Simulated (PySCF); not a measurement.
# One shape, several levels: SbH2I (SMILES [H][Sb]([H])[I])

Wanted: a comparison of 6 runs (B3LYP/STO-3G, M06-2X/STO-3G, CCSDT(Q)/STO-3G, CCSDT/STO-3G, NEVPT2(2,2)/STO-3G, CCSD(T)/STO-3G) of SbH2I. 

The results are computed with PySCF 2.14.0.

4 further runs of the same task are left out: 4 set aside as unsound or not needed.

## (1) The structure to begin with

SbH2I has 4 atoms, charge 0, and is taken as a singlet. As SMILES, `[H][Sb]([H])[I]`. The Sb1–H3 distance was set to 2.554 Å, away from the relaxed value. At this shape a bond of the SMILES string is far longer than usual.

Bond lengths: Sb1–I4 2.695 Å, Sb1–H2 1.703 Å. Angles: H2–Sb1–I4 90.5°.

## (2) The energy at B3LYP/STO-3G (run 1)

File input.xyz:

```xyz
4

Sb     0.427113    -0.406768     1.390521
H      1.804603    -0.430988     0.389761
H     -0.544890     1.386340    -0.146150
I     -0.714847    -2.341648    -0.097499
```

File run.py:

```python
from pyscf import gto, dft

mol = gto.M(
    atom='input.xyz',
    basis='sto-3g',
    verbose=4,
    max_memory=1860,
)

myscf = dft.RKS(mol)
myscf.xc = 'b3lyp'
myscf.conv_tol = 1e-10
myscf.grids.level = 5
myscf.kernel()
if not myscf.converged:
    myscf = myscf.newton().run(myscf.mo_coeff, myscf.mo_occ)

e_tot = myscf.e_tot
print(f'total energy: {e_tot:.8f} hartree')
```

Started as:

```
$ OMP_NUM_THREADS=1 python run.py
```

The log of the run:

```text
PySCF version 2.14.0

[... 74 lines left out ...]
converged SCF energy = -13107.3939789865
total energy: -13107.39397899 hartree
```

It took 4.5 s on 1 thread of Arm Neoverse V1, shared host; peak memory 0.3 GiB.

## (3) The energy at M06-2X/STO-3G (run 2)

File calc.py:

```python
from pyscf import gto, dft

mol = gto.Mole()
mol.atom = [
    ('Sb', (0.427113, -0.406768, 1.390521)),
    ('H', (1.804603, -0.430988, 0.389761)),
    ('H', (-0.544890, 1.386340, -0.146150)),
    ('I', (-0.714847, -2.341648, -0.097499)),
]
mol.max_memory = 1860
mol.basis = 'sto-3g'
mol.verbose = 4
mol.charge = 0
mol.build()

myscf = dft.RKS(mol, xc='m06-2x')
myscf.grids.level = 5
myscf.conv_tol = 1e-10
myscf.kernel()
if not myscf.converged:
    myscf = myscf.newton().run(myscf.mo_coeff, myscf.mo_occ)

etot = myscf.e_tot
print('Final energy', etot)
```

Started as:

```
$ OMP_NUM_THREADS=1 python calc.py
```

The log of the run:

```text
PySCF version 2.14.0

[... 73 lines left out ...]
converged SCF energy = -13107.8338132915
Final energy -13107.833813291476
```

Wall time 7.8 s (1 thread of Arm Neoverse V1, shared host); peak memory 0.36 GiB.

Run 3 isn't shown in full; the table further down has it.

## (4) The energy at CCSDT/STO-3G (run 4)

File start.xyz:

```xyz
4

Sb     0.427113    -0.406768     1.390521
H      1.804603    -0.430988     0.389761
H     -0.544890     1.386340    -0.146150
I     -0.714847    -2.341648    -0.097499
```

File calc.py:

```python
from pyscf import gto, scf, cc

system = gto.M(
    atom='start.xyz',
    verbose=3,
    max_memory=1860,
    basis='sto-3g',
    spin=0,
)

calc0 = scf.RHF(system)
calc0.conv_tol = 1e-10
calc0.kernel()
if not calc0.converged:
    calc0 = calc0.newton().run(calc0.mo_coeff, calc0.mo_occ)

mycc = cc.CCSDT(calc0, frozen=36)
mycc.kernel()
e_final = mycc.e_tot
print(f'total energy: {e_final:.8f} hartree')
```

Started as:

```
$ OMP_NUM_THREADS=1 python calc.py
```

The log of the run:

```text
converged SCF energy = -13103.1090414363
_make_eris_incore_RCCSDT
RCCSDT converged
E(RCCSDT) = -13103.21642557906   E_corr = -0.1073841427090455
E_corr(same-spin) = -0.00117537920944813
E_corr(oppo-spin) = -0.106208763499597
total energy: -13103.21642558 hartree
```

Wall time 6 s (1 thread of Arm Neoverse V1, shared host); peak memory 0.12 GiB.

Run 5 isn't shown in full; the table further down has it.

## (5) A single-point energy at CCSD(T)/STO-3G (run 6)

File job.py:

```python
from pyscf import gto, cc

molecule = gto.Mole()
molecule.atom = [
    ('Sb', (0.427113, -0.406768, 1.390521)),
    ('H', (1.804603, -0.430988, 0.389761)),
    ('H', (-0.544890, 1.386340, -0.146150)),
    ('I', (-0.714847, -2.341648, -0.097499)),
]
molecule.max_memory = 1860
molecule.verbose = 3
molecule.basis = 'sto-3g'
molecule.build()

calc0 = molecule.RHF()
calc0.conv_tol = 1e-10
calc0.kernel()
if not calc0.converged:
    calc0 = calc0.newton().run(calc0.mo_coeff, calc0.mo_occ)

mycc = cc.CCSD(calc0, frozen=36)
mycc.kernel()
e_t = mycc.ccsd_t()
e_final = mycc.e_tot + e_t
print('E(%s) = %.9f' % ('CCSD(T)', e_final))
```

Started as:

```
$ OMP_NUM_THREADS=1 python job.py
```

The log of the run:

```text
converged SCF energy = -13103.1090414363
E(CCSD) = -13103.2154778396  E_corr = -0.1064364032574646
CCSD(T) correction = -0.000780476607516746
E(CCSD(T)) = -13103.216258316
```

Wall time 1.7 s (1 thread of Arm Neoverse V1, shared host); peak memory 0.13 GiB.

## (6) Overview of the runs

```
run               level  integration grid  frozen core orbitals    energy (Eh)  dipole moment (D) of the reference  HOMO energy (eV)  LUMO energy (eV)  wall time
  1        B3LYP/STO-3G                 5                     –  -13107.393979                                1.66             -4.30             -0.09      4.5 s
  2       M06-2X/STO-3G                 5                     –  -13107.833813                                1.78             -5.38              0.85      7.8 s
  3     CCSDT(Q)/STO-3G                 –                    36  -13103.216428                                2.11             -6.44              3.53       22 s
  4        CCSDT/STO-3G                 –                    36  -13103.216426                                2.11             -6.44              3.53        6 s
  5  NEVPT2(2,2)/STO-3G                 –                     –  -13103.204210                                2.11             -6.44              3.53      2.6 s
  6      CCSD(T)/STO-3G                 –                    36  -13103.216258                                2.11             -6.44              3.53      1.7 s
```

## (7) Outcome

| quantity | value |
| --- | --- |
| run 6: total energy | -13103.21626 Eh |
| run 6: dipole moment (Hartree–Fock density) | 2.11 D |
| run 6: HOMO energy (Hartree–Fock orbitals) | -6.44 eV |
| run 6: LUMO energy (Hartree–Fock orbitals) | 3.53 eV |
| run 6: HOMO–LUMO gap (Hartree–Fock orbitals) | 9.96 eV |
| run 6: correlation energy (36 core orbitals frozen) | -107.2 mEh |
| run 6: (T) correction | -0.78 mEh |
| run 6: T1 diagnostic | 0.010 |

**Reading.** Totals of different functionals can't be ranked against each other. In runs 1, 2, 3, 4, 5, 6 the basis is minimal, so the values are rough. In runs 1, 2, 3, 4, 5, 6 relativity is left out where basis or elements ask for it. All runs together took 45 s, the longest 22 s.
